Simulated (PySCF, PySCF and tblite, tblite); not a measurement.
# C₄H₇FSe₂: a path driven as rotation about a bond, and NMR exchange

Aim: the barrier and rate of rotation about a bond in C₄H₇FSe₂ (`C=C(CF)[Se][Se]C`), and what it does to NMR lines.

Computed with tblite 0.8.0 (tight binding) and PySCF 2.14.0 (DFT, with response routines of our own); each step states its level. Atoms count from 0 throughout.

### Step 1. The molecule as given

14 atoms, charge 0, multiplicity 1; geometry from: force field or distance geometry start.

Bonds of the start (Å): C0–C1 1.33, C0–H7 1.08, C0–H8 1.09, C1–C2 1.49, C1–Se4 1.93, C2–F3 1.38, C2–H10 1.12, C2–H9 1.11, C6–H11 1.11, C6–H12 1.10, C6–H13 1.11, Se4–Se5 2.37, Se5–C6 1.95.

### Step 2. GFN2-xTB relaxation, start minimum

What the job is given:

```
{"job": {"xc": "GFN2-xTB", "basis": "xTB", "kind": "relax"}, "charge": 0, "multiplicity": 1}
C     -0.458300     1.177800    -0.768600
C     -0.831000    -0.075600    -0.516800
C     -2.225300    -0.412600    -0.104900
F     -2.540600     0.215800     1.082600
Se     0.469600    -1.495700    -0.667100
Se     0.956300    -1.383900     1.653000
C      2.428300    -0.140100     1.342300
H      0.555500     1.416900    -1.065100
H     -1.179100     1.988800    -0.685600
H     -2.356300    -1.507000     0.018000
H     -2.943700    -0.064700    -0.893900
H      3.152200    -0.594400     0.640700
H      2.030900     0.807100     0.936800
H      2.940600     0.067200     2.306100
```

Started as:

```bash
OMP_NUM_THREADS=1 python ens_run.py task.json out
```

This one command runs the whole study; its stages follow in the order run.

What it wrote:

```text
step      E/eV     max force
  0    -631.11670    0.933
  1    -631.17209    0.626
  2    -631.20045    0.435
  3    -631.21168    0.261
  4    -631.22080    0.223
  5    -631.22548    0.236
  6    -631.23169    0.218
  7    -631.23716    0.174
  8    -631.24102    0.148
  9    -631.24345    0.116
 10    -631.24568    0.160
 11    -631.24825    0.164
 12    -631.25081    0.115
 13    -631.25286    0.124
 14    -631.25470    0.150
 15    -631.25708    0.190
 16    -631.26019    0.188
 17    -631.26337    0.147
 18    -631.26593    0.116
 19    -631.26781    0.106
 20    -631.26931    0.123
 21    -631.27044    0.089
 22    -631.27110    0.064
 23    -631.27152    0.049
 24    -631.27195    0.071
 25    -631.27241    0.061
 26    -631.27286    0.054
 27    -631.27329    0.063
 28    -631.27379    0.077
 29    -631.27448    0.095
 30    -631.27545    0.099
 31    -631.27687    0.122
 32    -631.27897    0.155
 33    -631.28169    0.235
 34    -631.28480    0.257
 35    -631.28801    0.160
 36    -631.29002    0.169
 37    -631.29220    0.164
 38    -631.29574    0.240
 39    -631.29944    0.404
 40    -631.30447    0.291
 41    -631.31192    0.167
 42    -631.31763    0.224
 43    -631.32456    0.325
 44    -631.33052    0.265
 45    -631.33355    0.352
 46    -631.34055    0.222
 47    -631.34477    0.225
 48    -631.35354    0.227
 49    -631.35822    0.165
 50    -631.36586    0.213
 51    -631.37087    0.203
 52    -631.37333    0.341
 53    -631.37788    0.134
 54    -631.38079    0.092
 55    -631.38446    0.117
 56    -631.38609    0.122
 57    -631.38786    0.104
 58    -631.38921    0.083
 59    -631.39001    0.106
 60    -631.39058    0.058
 61    -631.39106    0.049
 62    -631.39156    0.064
 63    -631.39218    0.081
 64    -631.39283    0.062
 65    -631.39338    0.077
 66    -631.39387    0.074
 67    -631.39432    0.083
 68    -631.39477    0.069
 69    -631.39505    0.049
 70    -631.39518    0.036
 71    -631.39528    0.034
 72    -631.39540    0.032
 73    -631.39556    0.029
 74    -631.39569    0.028
 75    -631.39584    0.024
 76    -631.39598    0.030
 77    -631.39615    0.038
 78    -631.39631    0.037
 79    -631.39642    0.024
 80    -631.39648    0.022
 81    -631.39652    0.013
 82    -631.39656    0.013
 83    -631.39660    0.013
 84    -631.39662    0.013
 85    -631.39665    0.014
 86    -631.39670    0.016
 87    -631.39677    0.021
 88    -631.39687    0.028
 89    -631.39700    0.030
 90    -631.39717    0.039
 91    -631.39737    0.041
 92    -631.39762    0.035
 93    -631.39788    0.035
 94    -631.39807    0.036
 95    -631.39823    0.033
 96    -631.39839    0.036
 97    -631.39858    0.044
 98    -631.39882    0.043
 99    -631.39905    0.033
100    -631.39925    0.040
101    -631.39943    0.038
102    -631.39965    0.035
103    -631.39994    0.035
104    -631.40025    0.034
105    -631.40048    0.030
106    -631.40062    0.026
107    -631.40070    0.015
108    -631.40075    0.018
109    -631.40078    0.016
110    -631.40080    0.012
111    -631.40082    0.010
112    -631.40083    0.008
113    -631.40084    0.006
114    -631.40084    0.004
115    -631.40084    0.002
```

Hardware: 1 thread of Arm Neoverse V2, shared host.

The energy fell by 0.284 eV, and the atoms moved 0.71 Å (root mean square).

### Step 3. Relaxed scan, rotation

What the job is given:

```
{"job": {"xc": "GFN2-xTB", "basis": "xTB", "coordinate": [["t", [1, 4, 5, 6], 1.0]], "kind": "drive"}, "charge": 0, "multiplicity": 1}
C     -0.684112     1.413405    -1.079069
C     -0.832609     0.173873    -0.647536
C     -2.024793    -0.343916     0.092076
F     -2.922939     0.649580     0.372398
Se     0.522034    -1.177511    -1.007032
Se     1.088877    -1.798021     1.129685
C      2.419443    -0.406279     1.540358
H      0.196781     1.723834    -1.614410
H     -1.450861     2.153535    -0.914849
H     -1.726192    -0.790081     1.050728
H     -2.548330    -1.099010    -0.508200
H      3.217593    -0.447985     0.804872
H      1.935927     0.566948     1.527295
H      2.808504    -0.618844     2.531294
```

What it wrote:

```text
point  coordinate     E/eV
  0    -69.800     -631.38905
  1    -55.100     -631.35269
  2    -40.300     -631.28794
  3    -25.400     -631.19933
  4    -10.100     -631.12354
  5      5.400     -631.09425
  6     20.800     -631.12048
  7     36.000     -631.18575
  8     51.100     -631.32118
  9     65.700     -631.38304
 10     80.500     -631.40583
 11     95.200     -631.40200
```

Hardware: 1 thread of Arm Neoverse V2, shared host.

The highest point is number 5, 6.8 kcal/mol above the first.

### Step 4. Nudged elastic band, leg 1

Changed since step 3:

```diff
@@ -1,2 +1,2 @@
-{"job": {"xc": "GFN2-xTB", "basis": "xTB", "coordinate": [["t", [1, 4, 5, 6], 1.0]], "kind": "drive"}, "charge": 0, "multiplicity": 1}
+{"job": {"xc": "GFN2-xTB", "basis": "xTB", "kind": "neb"}, "charge": 0, "multiplicity": 1}
 C     -0.684112     1.413405    -1.079069
```

What it wrote:

```text
image   E - E0 / eV
  0       0.0000
  1       0.0286
  2       0.1812
  3       0.2957
  4       0.0883
  5       0.0085
  6      -0.0139
```

The highest point is number 3, 6.8 kcal/mol above the first.

### Step 5. Saddle search, leg 1

What the job is given:

```
{"job": {"xc": "GFN2-xTB", "basis": "xTB", "kind": "saddle"}, "charge": 0, "multiplicity": 1}
C     -0.251440     1.143201    -1.299264
C     -0.679084    -0.024374    -0.854600
C     -1.831512    -0.227243     0.081656
F     -2.335333     0.957617     0.544752
Se     0.122178    -1.718134    -1.364867
Se     2.134845    -1.667641    -0.126791
C      1.823034    -0.234388     1.185486
H      0.576020     1.223468    -1.982975
H     -0.721797     2.061051    -0.982478
H     -1.521337    -0.812575     0.957345
H     -2.646508    -0.758464    -0.426221
H      2.297282     0.674339     0.825602
H      0.759560    -0.069070     1.319891
H      2.274094    -0.547788     2.122464
```

What it wrote:

```text
step      E/eV     max force
  0    -631.10519   0.0536
  1    -631.10630   0.1093
  2    -631.10534   0.0427
  3    -631.10662   0.0525
  4    -631.10872   0.1111
  5    -631.10725   0.0271
  6    -631.10847   0.0304
  7    -631.11028   0.0377
  8    -631.11254   0.0482
  9    -631.11428   0.0681
 10    -631.11668   0.0579
 11    -631.11911   0.0456
 12    -631.12215   0.0808
 13    -631.12456   0.0925
 14    -631.12652   0.1885
 15    -631.12593   0.0407
 16    -631.12768   0.0327
 17    -631.12946   0.0762
 18    -631.12856   0.0196
 19    -631.12949   0.0275
 20    -631.13027   0.0324
 21    -631.13084   0.0220
 22    -631.13132   0.0450
 23    -631.13151   0.0171
 24    -631.13154   0.0087
 25    -631.13155   0.0014
lowest wavenumbers (cm-1): -69.5 34.7 69.6 115.0 140.2 181.1
```

Point group C1; 1 imaginary mode, 70i cm⁻¹, carried by C6, Se5, Se4. Steps downhill from it reached both ends.

### Step 6. Shieldings, start: PBE0/pcSseg-1

What the job is given:

```
{"job": {"kind": "nmr", "xc": "PBE0", "basis": "pcSseg-1", "pop": false}, "charge": 0, "multiplicity": 1}
C     -0.684112     1.413405    -1.079069
C     -0.832609     0.173873    -0.647536
C     -2.024793    -0.343916     0.092076
F     -2.922939     0.649580     0.372398
Se     0.522034    -1.177511    -1.007032
Se     1.088877    -1.798021     1.129685
C      2.419443    -0.406279     1.540358
H      0.196781     1.723834    -1.614410
H     -1.450861     2.153535    -0.914849
H     -1.726192    -0.790081     1.050728
H     -2.548330    -1.099010    -0.508200
H      3.217593    -0.447985     0.804872
H      1.935927     0.566948     1.527295
H      2.808504    -0.618844     2.531294
```

What it wrote:

```text
coarse grid: 57992 points
cycle   1  E = -5058.1113232141  dE = -1.300e+00  |g| = 1.064e+00  |ddm| = 3.726e+00
cycle   2  E = -5058.0658474325  dE =  4.548e-02  |g| = 9.323e-01  |ddm| = 9.950e-01
cycle   3  E = -5058.1624571118  dE = -9.661e-02  |g| = 2.970e-01  |ddm| = 8.782e-01
cycle   4  E = -5058.1792401202  dE = -1.678e-02  |g| = 8.130e-02  |ddm| = 3.009e-01
cycle   5  E = -5058.1804981737  dE = -1.258e-03  |g| = 2.444e-02  |ddm| = 8.337e-02
cycle   6  E = -5058.1806420559  dE = -1.439e-04  |g| = 3.227e-03  |ddm| = 2.429e-02
cycle   7  E = -5058.1806440784  dE = -2.022e-06  |g| = 9.445e-04  |ddm| = 4.161e-03
final grid: 120192 points
cycle   8  E = -5058.1806211205  dE =  6.139e-08  |g| = 1.171e-03  |ddm| = 2.568e-03
cycle   9  E = -5058.1806207951  dE =  3.254e-07  |g| = 1.629e-03  |ddm| = 2.409e-03
cycle  10  E = -5058.1806214566  dE = -6.615e-07  |g| = 1.294e-04  |ddm| = 1.420e-03
cycle  11  E = -5058.1806214595  dE = -2.845e-09  |g| = 2.014e-05  |ddm| = 1.370e-04
cycle  12  E = -5058.1806214595  dE = -8.004e-11  |g| = 1.163e-05  |ddm| = 3.225e-05
converged SCF energy = -5058.1806214595

GIAO shielding tensors (ppm)
atom      isotropic    diamagn.    paramagn.     s11        s22        s33       span
  0 C       60.636     251.660    -191.024    -47.943     67.640    162.211    210.155
  1 C       32.743     261.928    -229.184    -70.497     40.582    128.146    198.643
  2 C      100.529     239.768    -139.238     70.240     77.651    153.698     83.458
  3 F      418.541     469.893     -51.352    377.524    416.887    461.211     83.688
  4 Se    1386.902    2997.277   -1610.375   1154.568   1267.510   1738.629    584.061
  5 Se    1525.934    2998.010   -1472.075   1213.902   1303.565   2060.336    846.434
  6 C      162.723     247.815     -85.092    131.384    166.608    190.179     58.795
  7 H       25.568      31.133      -5.565     21.561     23.690     31.453      9.893
  8 H       25.356      29.853      -4.497     22.159     23.829     30.079      7.920
  9 H       25.886      27.915      -2.029     19.511     25.734     32.412     12.902
 10 H       26.399      27.078      -0.680     21.222     28.305     29.670      8.448
 11 H       29.318      28.984       0.333     23.958     26.825     37.169     13.211
 12 H       29.068      30.610      -1.542     23.013     28.175     36.015     13.002
 13 H       29.997      28.053       1.944     23.796     26.000     40.193     16.397
```

It took 28 s on 1 thread of Arm Neoverse V2, shared host; peak memory 0.96 GiB.

This run: HOMO -6.77 eV, LUMO -1.36 eV; dipole 1.66 D.

(Part 1 of 2 ends here.)
